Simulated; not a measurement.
# ZnInH3: one candidate of a structure search

Aim: relax a trial structure of ZnInH3 and see where it ends.

Computed with an electronic-structure code (DFT PBE, scalar-relativistic, plane waves, PAW, unless a step's input says otherwise).

## 1. The system as given

It takes space group P42_12 (No. 90, tetragonal). Conventional cell: a = 5.945 Å, b = 5.945 Å, c = 4.204 Å, α = 90.00°, β = 90.00°, γ = 90.00°. Zn (site symmetry 4) has 6 H at 1.98 to 2.23 Å in its first shell of neighbours. In (site symmetry 222) is surrounded by 12 H at 2.77 to 3.19 Å. H (site symmetry 2) has 2 Zn at 2.13 Å and 4 In at 2.77 to 3.19 Å in its first shell of neighbours. Around H (site symmetry 4) lie 2 Zn at 1.98 to 2.23 Å.

Coordinates:

```
Zn In H
1.0
     5.94487    0.00000    0.00000
     0.00000    5.94487    0.00000
     0.00000    0.00000    4.20365
Zn In H
2 2 6
Direct
  0.50000 0.00000 0.03005
  0.00000 0.50000 0.96995
  0.00000 0.00000 0.50000
  0.50000 0.50000 0.50000
  0.78468 0.78468 0.00000
  0.71532 0.28468 0.00000
  0.50000 0.00000 0.50000
  0.21532 0.21532 0.00000
  0.28468 0.71532 0.00000
  0.00000 0.50000 0.50000
```

Recipe of the guess: perovskite family, tilts a0a0c+, antipolar shifts (P42_12, No. 90). Its size is a rough estimate.

## 2. A first look at the guess

File input.yaml:

```yaml
crystal:
  lattice:
    - [5.9448651, 0.0, 0.0]
    - [0.0, 5.9448651, 0.0]
    - [0.0, 0.0, 4.20365442]
  atoms:
    - { symbol: Zn, position: [0.5, 0.0, 0.03004918] }
    - { symbol: Zn, position: [0.0, 0.5, 0.96995082] }
    - { symbol: In, position: [0.0, 0.0, 0.5] }
    - { symbol: In, position: [0.5, 0.5, 0.5] }
    - { symbol: H, position: [0.78467512, 0.78467512, 0.0] }
    - { symbol: H, position: [0.71532488, 0.28467512, 0.0] }
    - { symbol: H, position: [0.5, 0.0, 0.5] }
    - { symbol: H, position: [0.21532488, 0.21532488, 0.0] }
    - { symbol: H, position: [0.28467512, 0.71532488, 0.0] }
    - { symbol: H, position: [0.0, 0.5, 0.5] }
basis:
  ecutwfc: 420
kpoints:
  mp_grid: { grid: [4, 4, 4] }
hamiltonian:
  xc: pbe
scf:
  occupations: { method: gaussian, width: 0.1 }
  lower_state_search: "off"
output:
  forces: true
  stress: true
  eigenvalues: true
```

Run with:

```
$ dft run input.yaml --threads 1 --pin off --max-ram 2560MiB --backend cpu --events-out ev --progress --plain --runs-dir out
```

What it wrote, cut to the lines that bear on the results:

```text
Warning: RAYON_NUM_THREADS=1 ignored (pool sized by the plan → 1); use --threads N
[...]
Pseudopotentials: kind: paw
Pseudopotential: Zn, paw, valence charge 12, recommended cutoff 420 eV (normal), Zn.paw
Pseudopotential: In, paw, valence charge 13, recommended cutoff 420 eV (normal), In.paw
Pseudopotential: H, paw, valence charge 1, recommended cutoff 420 eV (normal), H.paw
Functional definition: PBE
[...]
Crystal: 10 atoms, lattice volume = 148.563 Å³
Basis set: ecut = 420 eV, 2871 PW (Γ), exchange–correlation on 80×80×60 points (8 copies of the dense FFT grid, shifted against one another)
Bands: 38, of which v1, the nominal top of the filled ones, is band 28 counted from 1 (27 counted from 0)
Symmetry: 8 space group operations
[...]
Entropy (-TS):   -0.008407 eV (-0.841 meV/atom)
Fermi energy:    4.251719 eV
[...]
--- Forces (eV/Å), atoms counted from 1 ---
  atom   1  Zn    -0.00000000     0.00000000     0.19859092
  atom   2  Zn     0.00000000     0.00000000    -0.19859092
  atom   3  In     0.00000000    -0.00000000    -0.00000000
  atom   4  In     0.00000000     0.00000000     0.00000000
  atom   5  H     -0.08118701    -0.08118701    -0.00000000
  atom   6  H      0.08118701    -0.08118701     0.00000000
  atom   7  H      0.00000000     0.00000000    -0.30354148
  atom   8  H      0.08118701     0.08118701     0.00000000
[...]
--- Stress (GPa, compression-positive) ---
       -7.143508       0.000000       0.000000
        0.000000      -7.143508       0.000000
        0.000000       0.000000      -6.943878
  P = ⅓ Tr σ = -7.0770 GPa (-70.770 kbar)
--- Band table (eV; the first three rows and the last of 18) ---
[...]
```

Wall time 16 s (1 thread of Intel Xeon at 2.50GHz (Skylake/Cascade Lake), shared host); peak memory 0.4 GiB.

From the probe: pressure -7.1 GPa, largest force 0.30 eV/Å, gap on this mesh none (metal). A guess like this is first relaxed loosely on the coarse mesh.

## 3. Rough relaxation on the coarse mesh

Changes to input.yaml since step 2:

```diff
@@ -29 +29,6 @@
   eigenvalues: true
+relax:
+  adjacent_minimum: "off"
+  f_tol: 0.04
+  max_steps: 70
+  cell: { stress_tol: 0.4 }
```

Run with:

```
$ dft run input.yaml --threads 1 --pin off --max-ram 2560MiB --backend cpu --events-out ev --progress --plain --runs-dir out
```

What it wrote:

```text
Warning: RAYON_NUM_THREADS=1 ignored (pool sized by the plan → 1); use --threads N
Engine: dft, x86_64-unknown-linux-gnu
[... 5 set-up lines as earlier in the session ...]
  parameter kappa = 0.804
  parameter beta = 0.06672455060314922
  exchange = pbe_x(kappa = kappa, mu = beta*pi^2/3)
  correlation = pbe_c(beta = beta)
Crystal: 10 atoms, lattice volume = 148.563 Å³
Basis set: ecut = 420 eV, 2871 PW (Γ), exchange–correlation on 80×80×60 points (8 copies of the dense FFT grid, shifted against one another)
Bands: 38, of which v1, the nominal top of the filled ones, is band 28 counted from 1 (27 counted from 0)
[... 1 set-up line as earlier in the session ...]
Space group: P4212 (ITA 90), of the structure as read, at distance tolerance 5.3e-5 Å
k-points: 18 of 64
Non-local potential: Zn, projectors of the file, l = 0: 2, l = 1: 2, l = 2: 3, l = 3: 1
Non-local potential: In, projectors of the file, l = 0: 2, l = 1: 2, l = 2: 2, l = 3: 2
Non-local potential: H, projectors of the file, l = 0: 2, l = 1: 1
PAW form: soft (Blöchl's): semilocal exchange-correlation on the pseudo side does not see the compensation charge
PAW one-centre angular grid: Zn, 590 points (default); XC on 64 Gauss nodes
PAW one-centre angular grid: In, 590 points (default); XC on 64 Gauss nodes
PAW one-centre angular grid: H, 110 points (default); XC on 64 Gauss nodes
Initial density: superposition of atomic densities (neutral atoms: chi_scale 0, normalization atom), corrected by the library's trained network
Initial wavefunctions: pseudopotential atomic-orbital guess
Functional: x = pbe(κ = 0.804, μ = 0.2195149727645171), c = pbe(β = 0.06672455060314922)
SCF iter   1: F=—  HF=-17924.393184 eV  |F-HF|=—  |Δ(HF+E_count)|=         —  Δρ=1.62e-3  dr2=4.65e-3  ethr=1.77e-3  ⟨swp⟩=7.9  Hψ=3085  notcnv=0  defer=2
preconditioner: auto → Resta (q_TF=auto, 2.319 Å⁻¹)  ε∞=4.5  [insulator: Δε(μ)=0.131 eV  Ē_g=12.189 eV  σ=0.100 eV  W_gap=0.62  n_scr=30 (ndim 8)  ℏωp=22.8 eV  f_vac=0.000  D(μ)=1.65/eV (n_scr^D=4)  ε∞_Penn≈4.5]
SCF iter   2: F=—  HF=-17924.390167 eV  |F-HF|=—  |Δ(HF+E_count)|=   3.02e-3  Δρ=9.67e-4  dr2=1.66e-3  ethr=8.30e-6  ⟨swp⟩=2.2  Hψ=1294  notcnv=0  defer=3
SCF iter   3: F=—  HF=-17924.390551 eV  |F-HF|=—  |Δ(HF+E_count)|=   3.84e-4  Δρ=5.88e-4  dr2=3.35e-4  ethr=2.96e-6  ⟨swp⟩=2.0  Hψ=1138  notcnv=0  defer=3
SCF iter   4: F=—  HF=-17924.390419 eV  |F-HF|=—  |Δ(HF+E_count)|=   1.33e-4  Δρ=1.76e-4  dr2=5.25e-5  ethr=5.97e-7  ⟨swp⟩=2.0  Hψ=1033  notcnv=0  defer=3
SCF iter   5: F=—  HF=-17924.390432 eV  |F-HF|=—  |Δ(HF+E_count)|=   1.31e-5  Δρ=1.46e-4  dr2=2.15e-5  ethr=9.37e-8  ⟨swp⟩=2.4  Hψ=1062  notcnv=0  defer=3
SCF iter   6: F=—  HF=-17924.390431 eV  |F-HF|=—  |Δ(HF+E_count)|=   1.07e-6  Δρ=3.39e-5  dr2=1.19e-6  ethr=3.84e-8  ⟨swp⟩=2.0  Hψ=1132  notcnv=0  defer=3
SCF iter   7: F=-17924.390430 eV  HF=-17924.390430 eV  |F-HF|=3.23e-8  |Δ(HF+E_count)|=   3.61e-7  Δρ=4.84e-6  dr2=3.84e-8  ethr=1.79e-10  ⟨swp⟩=7.4  Hψ=3186  notcnv=0
SCF 1 converged in 7 iterations: F = -17924.390430 eV  dr2 = 3.84e-8
relax step   1: F+E_penalty+E_count = -17924.39043028 eV  Δ(F+E_penalty+E_count) = +0.000e0 eV  max|allowed force component| = 3.035e-1 eV/Å  Δτ_max = 0.0000 Å  P = -7.077 GPa  Ω = 148.563 Å³  (7 SCF iters, dr2 threshold 1.00e-7 eV, accepted)
Crystal: 10 atoms, lattice volume = 128.197 Å³
Basis set: ecut = 420 eV, 2497 PW (Γ), exchange–correlation on 80×80×60 points (8 copies of the dense FFT grid, shifted against one another)
Initial density: handed on by an earlier stage of this run
Initial wavefunctions: those handed on with the density
iter 1 solved again at ethr=1.51e-4 eV; its pass at ethr=3.10e-3 eV (dr2=8.44e-2 eV) is discarded
SCF iter   1: F=—  HF=-17925.169862 eV  |F-HF|=—  |Δ(HF+E_count)|=         —  Δρ=8.36e-3  dr2=8.51e-2  ethr=1.51e-4  ⟨swp⟩=1.3  Hψ=3836  notcnv=0
preconditioner: auto → Resta (q_TF=auto, 2.377 Å⁻¹)  ε∞=4.8  [insulator: Δε(μ)=0.137 eV  Ē_g=12.591 eV  σ=0.100 eV  W_gap=0.59  n_scr=30 (ndim 8)  ℏωp=24.5 eV  f_vac=0.000  D(μ)=1.24/eV (n_scr^D=4)  ε∞_Penn≈4.8]
SCF iter   2: F=—  HF=-17925.147019 eV  |F-HF|=—  |Δ(HF+E_count)|=   2.28e-2  Δρ=3.38e-3  dr2=1.69e-2  ethr=1.51e-4  ⟨swp⟩=2.0  Hψ=964  notcnv=0
SCF iter   3: F=—  HF=-17925.143008 eV  |F-HF|=—  |Δ(HF+E_count)|=   4.01e-3  Δρ=2.36e-3  dr2=4.45e-3  ethr=3.02e-5  ⟨swp⟩=2.0  Hψ=1032  notcnv=0
SCF iter   4: F=—  HF=-17925.140734 eV  |F-HF|=—  |Δ(HF+E_count)|=   2.27e-3  Δρ=4.37e-4  dr2=1.44e-4  ethr=7.95e-6  ⟨swp⟩=2.0  Hψ=1082  notcnv=0
SCF iter   5: F=—  HF=-17925.140858 eV  |F-HF|=—  |Δ(HF+E_count)|=   1.24e-4  Δρ=1.13e-4  dr2=1.27e-5  ethr=2.57e-7  ⟨swp⟩=2.3  Hψ=1019  notcnv=0
SCF iter   6: F=-17925.140866 eV  HF=-17925.140866 eV  |F-HF|=3.61e-7  |Δ(HF+E_count)|=   8.11e-6  Δρ=1.49e-5  dr2=1.84e-7  ethr=1.79e-9  ⟨swp⟩=6.9  Hψ=3347  notcnv=0
SCF 2 converged in 6 iterations: F = -17925.140866 eV  dr2 = 1.84e-7
relax step   2: F+E_penalty+E_count = -17925.14086606 eV  Δ(F+E_penalty+E_count) = -7.504e-1 eV  max|allowed force component| = 1.494e-1 eV/Å  Δτ_max = 0.0295 Å  P = -3.565 GPa  Ω = 128.197 Å³  energy of the carried Pulay correction = +1.452e-2 eV  (6 SCF iters, dr2 threshold 1.00e-6 eV, accepted)
Crystal: 10 atoms, lattice volume = 112.128 Å³
Basis set: ecut = 420 eV, 2165 PW (Γ), exchange–correlation on 80×80×60 points (8 copies of the dense FFT grid, shifted against one another)
iter 1 solved again at ethr=2.07e-4 eV; its pass at ethr=3.10e-3 eV (dr2=1.16e-1 eV) is discarded
SCF iter   1: F=—  HF=-17925.316424 eV  |F-HF|=—  |Δ(HF+E_count)|=         —  Δρ=1.12e-2  dr2=1.16e-1  ethr=2.07e-4  ⟨swp⟩=1.3  Hψ=4206  notcnv=0
preconditioner: auto → Resta (q_TF=auto, 2.430 Å⁻¹)  ε∞=5.0  [insulator: Δε(μ)=0.201 eV  Ē_g=13.103 eV  σ=0.100 eV  W_gap=0.64  n_scr=30 (ndim 8)  ℏωp=26.2 eV  f_vac=0.000  D(μ)=1.04/eV (n_scr^D=4)  ε∞_Penn≈5.0]
SCF iter   2: F=—  HF=-17925.287568 eV  |F-HF|=—  |Δ(HF+E_count)|=   2.89e-2  Δρ=4.74e-3  dr2=2.52e-2  ethr=2.07e-4  ⟨swp⟩=2.0  Hψ=1125  notcnv=0
SCF iter   3: F=—  HF=-17925.281761 eV  |F-HF|=—  |Δ(HF+E_count)|=   5.81e-3  Δρ=3.33e-3  dr2=7.93e-3  ethr=4.50e-5  ⟨swp⟩=2.0  Hψ=1184  notcnv=0  defer=7
SCF iter   4: F=—  HF=-17925.277827 eV  |F-HF|=—  |Δ(HF+E_count)|=   3.93e-3  Δρ=6.55e-4  dr2=3.59e-4  ethr=1.42e-5  ⟨swp⟩=2.0  Hψ=992  notcnv=0  defer=7
SCF iter   5: F=—  HF=-17925.277893 eV  |F-HF|=—  |Δ(HF+E_count)|=   6.57e-5  Δρ=1.19e-4  dr2=1.53e-5  ethr=6.40e-7  ⟨swp⟩=2.3  Hψ=1003  notcnv=0  defer=7
SCF iter   6: F=-17925.277896 eV  HF=-17925.277895 eV  |F-HF|=6.40e-7  |Δ(HF+E_count)|=   2.05e-6  Δρ=2.74e-5  dr2=4.33e-7  ethr=1.79e-9  ⟨swp⟩=8.3  Hψ=3799  notcnv=0
SCF 3 converged in 6 iterations: F = -17925.277896 eV  dr2 = 4.33e-7
relax step   3: F+E_penalty+E_count = -17925.27789569 eV  Δ(F+E_penalty+E_count) = -1.370e-1 eV  max|allowed force component| = 2.091e-2 eV/Å  Δτ_max = 0.0989 Å  P = +2.755 GPa  Ω = 112.128 Å³  energy of the carried Pulay correction = +2.758e-2 eV  (6 SCF iters, dr2 threshold 1.00e-6 eV, accepted)
[... from here on, the SCF cycles and remarks between the steps are left out ...]
relax step   4: F+E_penalty+E_count = -17925.32870784 eV  Δ(F+E_penalty+E_count) = -5.081e-2 eV  max|allowed force component| = 9.379e-2 eV/Å  Δτ_max = 0.0313 Å  P = -0.017 GPa  Ω = 118.251 Å³  energy of the carried Pulay correction = +2.242e-2 eV  (6 SCF iters, dr2 threshold 1.00e-6 eV, accepted)
relax step   5: F+E_penalty+E_count = -17925.39111915 eV  Δ(F+E_penalty+E_count) = -6.241e-2 eV  max|allowed force component| = 1.254e-1 eV/Å  Δτ_max = 0.0610 Å  P = +0.239 GPa  Ω = 119.275 Å³  energy of the carried Pulay correction = +2.158e-2 eV  (7 SCF iters, dr2 threshold 1.00e-6 eV, accepted)
relax step   6: F+E_penalty+E_count = -17925.49742650 eV  Δ(F+E_penalty+E_count) = -1.063e-1 eV  max|allowed force component| = 1.047e-1 eV/Å  Δτ_max = 0.0890 Å  P = +0.874 GPa  Ω = 120.569 Å³  energy of the carried Pulay correction = +2.053e-2 eV  (7 SCF iters, dr2 threshold 1.00e-6 eV, accepted)
relax step   7: F+E_penalty+E_count = -17925.58131062 eV  Δ(F+E_penalty+E_count) = -8.388e-2 eV  max|allowed force component| = 3.558e-1 eV/Å  Δτ_max = 0.1257 Å  P = +0.905 GPa  Ω = 123.311 Å³  energy of the carried Pulay correction = +1.833e-2 eV  (6 SCF iters, dr2 threshold 1.00e-6 eV, accepted)
relax step   8: F+E_penalty+E_count = -17925.64333992 eV  Δ(F+E_penalty+E_count) = -6.203e-2 eV  max|allowed force component| = 2.339e-2 eV/Å  Δτ_max = 0.0831 Å  P = -0.104 GPa  Ω = 126.479 Å³  energy of the carried Pulay correction = +1.584e-2 eV  (7 SCF iters, dr2 threshold 1.00e-6 eV, accepted)
relax step   9: F+E_penalty+E_count = -17925.64845992 eV  Δ(F+E_penalty+E_count) = -5.120e-3 eV  max|allowed force component| = 4.139e-2 eV/Å  Δτ_max = 0.0184 Å  P = +0.240 GPa  Ω = 126.454 Å³  energy of the carried Pulay correction = +1.586e-2 eV  (6 SCF iters, dr2 threshold 7.57e-7 eV, accepted)
relax step  10: F+E_penalty+E_count = -17925.64957909 eV  Δ(F+E_penalty+E_count) = -1.119e-3 eV  max|allowed force component| = 5.020e-3 eV/Å  Δτ_max = 0.0285 Å  P = +0.026 GPa  Ω = 126.915 Å³  energy of the carried Pulay correction = +1.550e-2 eV  (7 SCF iters, dr2 threshold 1.07e-7 eV, accepted)
Basis set: ecut = 420 eV, 2489 PW (Γ), exchange–correlation on 72×72×72 points (8 copies of the dense FFT grid, shifted against one another)
Initial wavefunctions: pseudopotential atomic-orbital guess (no wavefunctions were taken with the density)
iter 1 solved again at ethr=5.46e-7 eV; its pass at ethr=3.10e-3 eV (dr2=3.06e-4 eV) is discarded
SCF iter   1: F=—  HF=-17925.643820 eV  |F-HF|=—  |Δ(HF+E_count)|=         —  Δρ=1.15e-3  dr2=7.32e-5  ethr=5.46e-7  ⟨swp⟩=2.4  Hψ=4684  notcnv=0
preconditioner: auto → Resta (q_TF=auto, 2.381 Å⁻¹)  ε∞=4.6  [insulator: Δε(μ)=0.146 eV  Ē_g=12.979 eV  σ=0.100 eV  W_gap=0.64  n_scr=26 (ndim 8)  ℏωp=24.7 eV  f_vac=0.000  D(μ)=0.75/eV (n_scr^D=0)  ε∞_Penn≈4.6]
SCF iter   2: F=—  HF=-17925.650102 eV  |F-HF|=—  |Δ(HF+E_count)|=   6.28e-3  Δρ=6.70e-4  dr2=8.77e-5  ethr=1.31e-7  ⟨swp⟩=2.0  Hψ=1009  notcnv=0
SCF iter   3: F=—  HF=-17925.651981 eV  |F-HF|=—  |Δ(HF+E_count)|=   1.88e-3  Δρ=2.62e-4  dr2=4.21e-6  ethr=1.31e-7  ⟨swp⟩=2.0  Hψ=1001  notcnv=0
SCF iter   4: F=—  HF=-17925.652424 eV  |F-HF|=—  |Δ(HF+E_count)|=   4.43e-4  Δρ=1.37e-5  dr2=5.63e-8  ethr=7.53e-9  ⟨swp⟩=2.0  Hψ=1009  notcnv=0
SCF iter   5: F=—  HF=-17925.652425 eV  |F-HF|=—  |Δ(HF+E_count)|=   6.50e-7  Δρ=7.79e-6  dr2=2.23e-8  ethr=1.14e-11  ⟨swp⟩=6.1  Hψ=2765  notcnv=0
SCF iter   6: F=-17925.652425 eV  HF=-17925.652425 eV  |F-HF|=3.19e-8  |Δ(HF+E_count)|=   1.41e-7  Δρ=2.41e-6  dr2=1.55e-9  ethr=1.14e-11  ⟨swp⟩=2.7  Hψ=2329  notcnv=0
SCF 11 converged in 6 iterations: F = -17925.652425 eV  dr2 = 1.55e-9
relax step  11: F+E_penalty+E_count = -17925.65242496 eV  Δ(F+E_penalty+E_count) = -2.846e-3 eV  max|allowed force component| = 4.686e-3 eV/Å  Δτ_max = 0.0000 Å  P = +0.101 GPa  Ω = 126.915 Å³  stress off target by 3.77e-1 GPa  SCF on the basis re-selected at this cell (its energy is not comparable with the rows above)  (6 SCF iters)
basis re-selected at this cell: Δ(F+E_penalty+E_count) = -2.846e-3 eV, ΔP = +0.074 GPa vs the last step (what re-selecting the basis moved, of the pressure what is left beyond the Pulay correction that the steps carried, after the strain that the cell walked since its last selection, with what the two solves' SCF thresholds leave and, on support functions, any second-order correction that the steps lacked; it is no measure of the basis error at this ecutwfc). The dense FFT grid was sized anew with the basis: this SCF ran on 36×36×36 points, the steps before it on 40×40×30, so part of this shift can come from that change (see relax.cell in the input reference). This SCF's stress stands 3.77e-1 GPa from its target on what of the cell is left free (relax.cell.stress_tol is 4.00e-1 GPa) and its largest allowed force component is 4.69e-3 eV/Å (relax.f_tol is 4.00e-2 eV/Å): within both
SCF converged after 6 iterations
Free energy (F): -17925.652425 eV
Harris-Foulkes:  -17925.652425 eV  (|F-HF|=3.19e-8)
Internal energy: -17925.648623 eV  (E = F + TS)
E sigma→0 (E₀):  -17925.650524 eV
Entropy (-TS):   -0.003802 eV (-0.380 meV/atom)
Fermi energy:    6.384329 eV
--- Per-component energies (eV) ---
  E_band       = -142.412373
  E_kinetic    = 817.019385
  E_local      = -6218.118897  (includes V_loc(G=0)·N_el)
  E_nonlocal   = 1962.851360
  E_hartree    = 2522.718857
  E_xc         = -759.591317
  E_vxc        = -371.915775  (∫ρ·V_xc dr)
  E_paw        = -11952.385437  (= ΣΔE_a)
  E_vpaw       = -1377.678532  (= ΣTr[D̂ρ^β])
  E_aug_tail   = -0.007381  (compensation charges beyond the density's cutoff)
  E_ewald      = -4298.135193
  E_smearing   = -0.003802  (= −TS)
  E_closure    = 0.000000  (closes the sum)
  Σ components = -17925.652425   (vs F -17925.652425, Δ=0.00e0)
--- Forces (eV/Å), atoms counted from 1 ---
  atom   1  Zn    -0.00000000     0.00000000    -0.00468616
  atom   2  Zn     0.00000000    -0.00000000     0.00468616
  atom   3  In    -0.00000000    -0.00000000     0.00000000
  atom   4  In     0.00000000     0.00000000    -0.00000000
  atom   5  H     -0.00249630    -0.00249630    -0.00000000
  atom   6  H      0.00249630    -0.00249630     0.00000000
  atom   7  H     -0.00000000     0.00000000     0.00195121
  atom   8  H      0.00249630     0.00249630     0.00000000
  atom   9  H     -0.00249630     0.00249630    -0.00000000
  atom  10  H      0.00000000    -0.00000000    -0.00195121
  max |Σ_I F_I| component: 7.05e-18 eV/Å
--- Stress (GPa, compression-positive) ---
       -0.037479       0.000000      -0.000000
        0.000000      -0.037479      -0.000000
       -0.000000      -0.000000       0.376632
  P = ⅓ Tr σ = 0.1006 GPa (1.006 kbar)
--- Band table (eV; the first three rows and the last of 18) ---
  k-point 0: bands = ["-8.2756", "-8.2463", "-8.2239", "-8.1841", "-8.1841", "-8.1330", "-8.1330", "-8.1247", "-8.0961", "-8.0414", "-3.1156", "-1.2899", "-1.2616", "-1.0053", "-0.6915", "-0.6346", "-0.6346", "-0.6115", "-0.6115", "-0.5615", "-0.5050", "1.9275", "1.9621", "1.9621", "2.7884", "3.6937", "5.7621", "6.2791", "6.9384", "7.9538", "7.9538", "8.7686", "9.4706", "9.4706", "10.4459", "11.8047", "12.9896", "13.3168"]
  k-point 1: bands = ["-8.2747", "-8.2446", "-8.2177", "-8.1883", "-8.1883", "-8.1341", "-8.1341", "-8.1189", "-8.0960", "-8.0414", "-2.7534", "-1.2902", "-1.2896", "-0.9520", "-0.6794", "-0.6556", "-0.6552", "-0.6175", "-0.6173", "-0.5615", "-0.5066", "0.5907", "2.2036", "2.2054", "3.0192", "3.8664", "5.3424", "6.9444", "7.0220", "7.0435", "7.6257", "8.8439", "8.8646", "9.9652", "10.0172", "12.9292", "13.3495", "13.3548"]
  k-point 2: bands = ["-8.2738", "-8.2430", "-8.2116", "-8.1925", "-8.1925", "-8.1353", "-8.1353", "-8.1131", "-8.0958", "-8.0414", "-2.0006", "-1.5503", "-1.2905", "-0.8642", "-0.6746", "-0.6746", "-0.6671", "-0.6232", "-0.6232", "-0.5712", "-0.5615", "-0.5085", "2.4964", "2.4964", "3.5195", "4.0859", "4.3642", "6.2682", "6.2682", "6.9162", "7.9065", "8.2025", "10.7902", "11.1629", "11.1629", "11.5572", "11.5572", "13.1722"]
  k-point 17: bands = ["-8.2246", "-8.2246", "-8.2094", "-8.2094", "-8.1473", "-8.1473", "-8.1298", "-8.1298", "-8.0945", "-8.0945", "-1.3406", "-1.3406", "-0.9342", "-0.9342", "-0.7665", "-0.7665", "-0.6179", "-0.6179", "-0.5551", "-0.5551", "0.5018", "0.5018", "1.4239", "1.4239", "2.1662", "2.1662", "2.3660", "2.3660", "10.1138", "10.1138", "10.7237", "10.7237", "12.6415", "12.6415", "12.9601", "12.9601", "13.0974", "13.0974"]
--- Relaxed structure (10 steps of the walk, 10 accepted, 1 SCFs on fresh bases) ---
  F+E_penalty+E_count = -17925.65242496 eV   max|allowed force component| = 4.686e-3 eV/Å   (the final SCF, on the basis selected at the relaxed cell)
  cell:  # Å, volume = 126.9153 Å³
    - [5.128665447015264, -8.647133084845471e-34, 0.0]
    - [-8.647133084845471e-34, 5.128665447015264, 5.14774641457207e-33]
    - [0.0, 3.640006392854067e-33, 4.825086522604524]
  atoms:
    - { symbol: Zn, position: [0.5, -2.9180199160058436e-20, 0.0473341310682149] }
    - { symbol: Zn, position: [3.355722903406733e-19, 0.5, 0.9526658689317852] }
    - { symbol: In, position: [3.3557229034067237e-19, -2.918019916005715e-20, 0.5] }
    - { symbol: In, position: [0.5, 0.5, 0.5] }
    - { symbol: H, position: [0.7575628006544205, 0.7575628006544205, 3.714033011255777e-19] }
    - { symbol: H, position: [0.7424371993455796, 0.2575628006544205, 3.71403301125578e-19] }
    - { symbol: H, position: [0.5, -2.918019916005815e-20, 0.3945614725968996] }
    - { symbol: H, position: [0.24243719934557947, 0.24243719934557947, 3.714033011255779e-19] }
    - { symbol: H, position: [0.2575628006544205, 0.7424371993455796, 3.7140330112557785e-19] }
    - { symbol: H, position: [3.35572290340672e-19, 0.5, 0.6054385274031004] }
```

Run time: 3.7 min. Hardware: 1 thread of Intel Xeon at 2.50GHz (Skylake/Cascade Lake), shared host; peak memory 0.43 GiB.

Step by step:

| step | energy from step 1 (eV/cell) | largest force component (eV/Å) | pressure (GPa) | volume (Å³) |
| --- | --- | --- | --- | --- |
| 1 | 0.0000 | 0.3035 | -7.08 | 148.56 |
| 2 | -0.7504 | 0.1494 | -3.56 | 128.20 |
| 3 | -0.8875 | 0.0209 | 2.75 | 112.13 |
| 4 | -0.9383 | 0.0938 | -0.02 | 118.25 |
| 5 | -1.0007 | 0.1254 | 0.24 | 119.27 |
| 6 | -1.1070 | 0.1047 | 0.87 | 120.57 |
| 7 | -1.1909 | 0.3558 | 0.91 | 123.31 |
| 8 | -1.2529 | 0.0234 | -0.10 | 126.48 |
| 9 | -1.2580 | 0.0414 | 0.24 | 126.45 |
| 10 | -1.2591 | 0.0050 | 0.03 | 126.92 |
| 11 | -1.2620 | 0.0047 | 0.10 | 126.92 |

Step 1 is the start. Step 11 repeats the geometry before it on a plane-wave basis chosen anew for that cell, so its energy need not be comparable with the rows above.

|  | before | after | change |
| --- | --- | --- | --- |
| a (Å) | 5.945 | 5.129 | -13.7 % |
| b (Å) | 5.945 | 5.129 | -13.7 % |
| c (Å) | 4.204 | 4.825 | +14.8 % |
| volume (Å³/atom) | 14.86 | 12.69 | -14.6 % |
| shortest distance (Å) | 1.976 | 1.675 | -15.2 % |
| space group (0.01 Å) | P42_12 | P42_12 | same |

Forces and stress were held to the start's 8 operations: a distortion of lower symmetry was not tested.

[end of part 1 of 3]
